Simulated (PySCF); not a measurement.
**doublet CH6B2O+: levels of theory compared**

We compute a comparison of 6 runs (UB3LYP/def2-SVP, UBHLYP/def2-SVP, UBLYP/def2-SVP, UCAM-B3LYP/def2-SVP, UM06-2X/def2-SVP, UTPSS/def2-SVP) of doublet CH6B2O+. The job is set up through a Python script.

The calculation is run with PySCF 2.14.0.

1 further run of the same task is left out (set aside as unsound or not needed).

### 1 The structure to begin with

CH6B2O+: 10 atoms, total charge +1, spin state doublet. As SMILES of the parent species, `BB(C)O`. The coordinates come from a PBE0-D4/def2-TZVP relaxation. This is one conformer, not always the lowest. That shape belongs to the parent species and isn't relaxed for this state.

Bond lengths: B1–B2 1.681 Å, B2–C3 1.575 Å, B2–O4 1.367 Å, B1–H5 1.201 Å, B1–H6 1.200 Å, C3–H7 1.093 Å, C3–H8 1.094 Å, C3–H9 1.097 Å, O4–H10 0.959 Å. Some angles: B1–B2–C3 118.7°, B1–B2–O4 125.5°, C3–B2–O4 115.8°, B2–B1–H5 121.9°, B2–B1–H6 122.5°, B2–C3–H7 113.8°, B2–C3–H8 111.5°, B2–C3–H9 108.5°, B2–O4–H10 114.4°, H5–B1–H6 115.4°.

### 2 A single-point energy at UB3LYP/def2-SVP (run 1)

File run.py:

```python
from pyscf import gto, dft

mol = gto.Mole()
mol.atom = '''
B   -1.157400   0.826800  -0.622100
B    0.289400   0.045900  -0.271000
C    0.377300  -0.834700   1.032200
O    1.432600   0.117800  -1.017900
H   -2.010400   0.312100  -1.292200
H   -1.440400   1.898900  -0.162200
H   -0.546500  -1.371000   1.265900
H    1.200400  -1.552500   0.975700
H    0.572700  -0.174500   1.886700
H    1.365300   0.679800  -1.792300
'''
mol.spin = 1
mol.basis = 'def2-svp'
mol.max_memory = 1860
mol.charge = 1
mol.verbose = 3
mol.build()

mf = dft.UKS(mol, xc='b3lyp')
mf.grids.level = 5
mf.conv_tol = 1e-10
mf.kernel()
if not mf.converged:
    mf = mf.newton().run(mf.mo_coeff, mf.mo_occ)

e_tot = mf.e_tot
print(f'total energy: {e_tot:.8f} hartree')
```

On the command line:

```console
$ OMP_NUM_THREADS=1 python run.py
```

The program printed:

```text
converged SCF energy = -166.174786136796  <S^2> = 0.75363612  2S+1 = 2.0036328
total energy: -166.17478614 hartree
```

It took 41 s on 1 thread of Arm Neoverse V1, shared host; peak memory 0.44 GiB.

### 3 The energy at UBHLYP/def2-SVP (run 2)

File job.py:

```python
from pyscf import gto, dft

mol = gto.Mole()
mol.atom = [
    ('B', (-1.157400, 0.826800, -0.622100)),
    ('B', (0.289400, 0.045900, -0.271000)),
    ('C', (0.377300, -0.834700, 1.032200)),
    ('O', (1.432600, 0.117800, -1.017900)),
    ('H', (-2.010400, 0.312100, -1.292200)),
    ('H', (-1.440400, 1.898900, -0.162200)),
    ('H', (-0.546500, -1.371000, 1.265900)),
    ('H', (1.200400, -1.552500, 0.975700)),
    ('H', (0.572700, -0.174500, 1.886700)),
    ('H', (1.365300, 0.679800, -1.792300)),
]
mol.max_memory = 1860
mol.basis = 'def2-svp'
mol.spin = 1
mol.charge = 1
mol.verbose = 3
mol.build()

mf = dft.UKS(mol, xc='bhandhlyp')
mf.grids.level = 5
mf.conv_tol = 1e-10
mf.kernel()
if not mf.converged:
    mf = mf.newton().run(mf.mo_coeff, mf.mo_occ)

energy = mf.e_tot
print(f'total energy: {energy:.8f} hartree')
```

On the command line:

```console
$ OMP_NUM_THREADS=1 python job.py
```

The program printed:

```text
converged SCF energy = -166.067587349571  <S^2> = 0.75815867  2S+1 = 2.0081421
total energy: -166.06758735 hartree
```

Run time: 43 s. Hardware: 1 thread of Arm Neoverse V1, shared host; peak memory 0.44 GiB.

Run 3 isn't shown in full; the table further down has it.

### 4 A single-point energy at UCAM-B3LYP/def2-SVP (run 4)

File calc.py:

```python
from pyscf import gto, dft

mol = gto.M(
    atom='''
B   -1.157400   0.826800  -0.622100
B    0.289400   0.045900  -0.271000
C    0.377300  -0.834700   1.032200
O    1.432600   0.117800  -1.017900
H   -2.010400   0.312100  -1.292200
H   -1.440400   1.898900  -0.162200
H   -0.546500  -1.371000   1.265900
H    1.200400  -1.552500   0.975700
H    0.572700  -0.174500   1.886700
H    1.365300   0.679800  -1.792300
''',
    max_memory=1860,
    spin=1,
    verbose=3,
    charge=1,
    basis='def2-svp',
)

mf = dft.UKS(mol)
mf.xc = 'cam-b3lyp'
mf.grids.level = 5
mf.conv_tol = 1e-10
mf.kernel()
if not mf.converged:
    mf = mf.newton().run(mf.mo_coeff, mf.mo_occ)

e_final = mf.e_tot
print('Final energy', e_final)
```

On the command line:

```console
$ OMP_NUM_THREADS=1 python calc.py
```

The program printed:

```text
WARN: HOMO -0.308428782312127 >= LUMO -0.308428782312126

converged SCF energy = -166.067593658016  <S^2> = 0.75526836  2S+1 = 2.0052614
Final energy -166.06759365801645
```

Run time: 53 s. Hardware: 1 thread of Arm Neoverse V1, shared host; peak memory 0.44 GiB.

Run 5 isn't shown in full; the table further down has it.

### 5 A single-point energy at UTPSS/def2-SVP (run 6)

File mol.xyz:

```xyz
10

B     -1.157400     0.826800    -0.622100
B      0.289400     0.045900    -0.271000
C      0.377300    -0.834700     1.032200
O      1.432600     0.117800    -1.017900
H     -2.010400     0.312100    -1.292200
H     -1.440400     1.898900    -0.162200
H     -0.546500    -1.371000     1.265900
H      1.200400    -1.552500     0.975700
H      0.572700    -0.174500     1.886700
H      1.365300     0.679800    -1.792300
```

File calc.py:

```python
from pyscf import gto, dft

system = gto.M(
    atom='mol.xyz',
    basis='def2-svp',
    charge=1,
    verbose=3,
    max_memory=1860,
    spin=1,
)

ks = dft.UKS(system, xc='tpss')
ks.grids.level = 5
ks.conv_tol = 1e-10
ks.kernel()
if not ks.converged:
    ks = ks.newton().run(ks.mo_coeff, ks.mo_occ)

e_final = ks.e_tot
print('Final energy', e_final)
```

On the command line:

```console
$ OMP_NUM_THREADS=1 python calc.py
```

The program printed:

```text
WARN: HOMO -0.334445418852704 >= LUMO -0.334445418852708

converged SCF energy = -166.20758418431  <S^2> = 0.75330989  2S+1 = 2.0033072
Final energy -166.20758418430978
```

Run time: 96 s. Hardware: 1 thread of Arm Neoverse V1, shared host; peak memory 0.5 GiB.

### 6 Overview of the runs

| run | level | energy (Eh) | HOMO energy (eV) | LUMO energy (eV) | ⟨S²⟩ | wall time |
| --- | --- | --- | --- | --- | --- | --- |
| 1 | UB3LYP/def2-SVP | -166.174786 | -15.27 | -12.44 | 0.754 | 41 s |
| 2 | UBHLYP/def2-SVP | -166.067587 | -17.06 | -11.29 | 0.758 | 43 s |
| 3 | UBLYP/def2-SVP | -166.098990 | -13.83 | -12.85 | 0.752 | 39 s |
| 4 | UCAM-B3LYP/def2-SVP | -166.067594 | -17.00 | -11.13 | 0.755 | 53 s |
| 5 | UM06-2X/def2-SVP | -166.075664 | -16.73 | -11.41 | 0.754 | 1.7 min |
| 6 | UTPSS/def2-SVP | -166.207584 | -14.16 | -12.84 | 0.753 | 96 s |

### 7 Summary of results

| quantity | value |
| --- | --- |
| run 6: total energy | -166.20758 Eh |
| run 6: HOMO energy (highest over α and β) | -14.16 eV |
| run 6: LUMO energy (lowest over α and β) | -12.84 eV |
| run 6: ⟨S²⟩ | 0.753 |

Totals of different functionals can't be ranked against each other. All runs together took 6.2 min, the longest 1.7 min.
